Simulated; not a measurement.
# AlH2Cl (SMILES [H][Al]([H])[Cl]): BLYP/STO-3G

Aim: the electronic atomisation energy of AlH2Cl at BLYP/STO-3G, from 4 runs. 

The results are computed with an electronic-structure code.

57 further runs of the same task are left out: 2 that didn't finish, 55 set aside as unsound or not needed.

## 1. The system as given

AlH2Cl: 4 atoms, total charge 0, spin state singlet. As SMILES, `[H][Al]([H])[Cl]`. The shape comes from GFN2-xTB, which is rough for such elements, and wasn't checked as a minimum.

Bond lengths: Al1–Cl4 2.014 Å, Al1–H2 1.538 Å, Al1–H3 1.538 Å. Angles: H2–Al1–Cl4 121.9°, H3–Al1–Cl4 121.9°, H2–Al1–H3 116.1°.

## 2. A single-point energy at BLYP/STO-3G

Contents of input.yaml:

```yaml
crystal:
  periodic: [false, false, false]
  atoms:
    - {symbol: Al, position_ang: [0.049780, 0.082930, -0.002200]}
    - {symbol: H, position_ang: [1.587020, 0.109500, 0.013310]}
    - {symbol: H, position_ang: [-0.651090, 1.451440, -0.019500]}
    - {symbol: Cl, position_ang: [-0.985710, -1.643880, 0.008400]}
basis:
  gaussian: {orbitals: STO-3G}
hamiltonian: {xc: {name: BLYP}}
accuracy: high
```

Launch:

```sh
$ dft run input.yaml --threads 1 --pin off --max-ram 2610MiB --events-out events.jsonl --progress --plain --runs-dir runs
```

Log:

```text
Warning: RAYON_NUM_THREADS=1 ignored (pool sized by the plan → 1); use --threads N
Functional definition: BLYP
  name "BLYP"
  parameter beta = 0.0042
  parameter a = 0.04918
  parameter b = 0.132
  parameter c = 0.2533
  parameter d = 0.349
  exchange = b88_x(beta = beta)
  correlation = lyp_c(a = a, b = b, c = c, d = d)
339 factors; integrals over basis functions are off by at most 7.2e-9 eV
mean field evaluation 1: about -18932.8997 eV, gradient 2.7e1 eV
mean field evaluation 2: about -18932.3599 eV, gradient 2.9e1 eV
mean field evaluation 4: about -18935.4858 eV, gradient 6.2e-1 eV
mean field evaluation 8: about -18935.4536 eV, gradient 4.8e-4 eV
mean field -18935.45363739 eV, -695.8650862628 hartree, gradient 6.9e-9 eV, S^2 0.000000; 0 other end points of the search recorded, 0 dependent functions left out
reference -18935.45367247 eV, -695.8650875520 hartree; 16, 16 occupied and 4, 4 virtual orbitals, 339 factors
Total energy: -18935.45367247 eV, -695.8650875520 hartree
```

Run time: 0.99 s. Hardware: 1 thread of Arm Neoverse V1, shared host; peak memory 0.092 GiB.

## 3. The Al atom, same level

Contents of run.yaml:

```yaml
crystal:
  periodic: [false, false, false]
  atoms:
    - {symbol: Al, position_ang: [0.000000, 0.000000, 0.000000]}
basis:
  gaussian:
    orbitals: STO-3G
magnetization:
  spin_polarized: true
  initial_magnetization: 1
hamiltonian:
  xc: {name: BLYP}
accuracy: high
```

Run the same way, it converges to -239.29454 Eh (log not shown).

## 4. The Cl atom

Contents of molecule.yaml:

```yaml
crystal:
  periodic: [false, false, false]
  atoms:
    - {symbol: Cl, position_ang: [0.000000, 0.000000, 0.000000]}
basis:
  gaussian: {orbitals: STO-3G}
magnetization: {spin_polarized: true, initial_magnetization: 1}
hamiltonian: {xc: {name: BLYP}}
accuracy: high
```

Run the same way, it converges to -455.06886 Eh (log not shown).

## 5. The H atom

Contents of run.yaml:

```yaml
crystal:
  periodic: [false, false, false]
  atoms:
    - {symbol: H, position_ang: [0.000000, 0.000000, 0.000000]}
basis:
  gaussian:
    orbitals: STO-3G
total_charge: 0
magnetization:
  spin_polarized: true
  initial_magnetization: 1
hamiltonian:
  xc: {name: BLYP}
accuracy: high
```

Run the same way, it converges to -0.46274 Eh (log not shown).

## 6. Results

Level: BLYP/STO-3G.

| quantity | value |
| --- | --- |
| molecule: total energy | -695.86509 Eh |
| Al atom: total energy | -239.29454 Eh |
| Al atom: ⟨S²⟩ | 0.750 |
| Cl atom: total energy | -455.06886 Eh |
| Cl atom: ⟨S²⟩ | 0.750 |
| H atom: total energy | -0.46274 Eh |
| H atom: ⟨S²⟩ | 0.750 |
| electronic atomisation energy | 15.679 eV |

**Reading.** Taking the molecule apart into free atoms costs 15.68 eV (1513 kJ/mol), before zero-point energy and without spin-orbit coupling. In a minimal basis such a difference can be off by several eV, whatever the method.
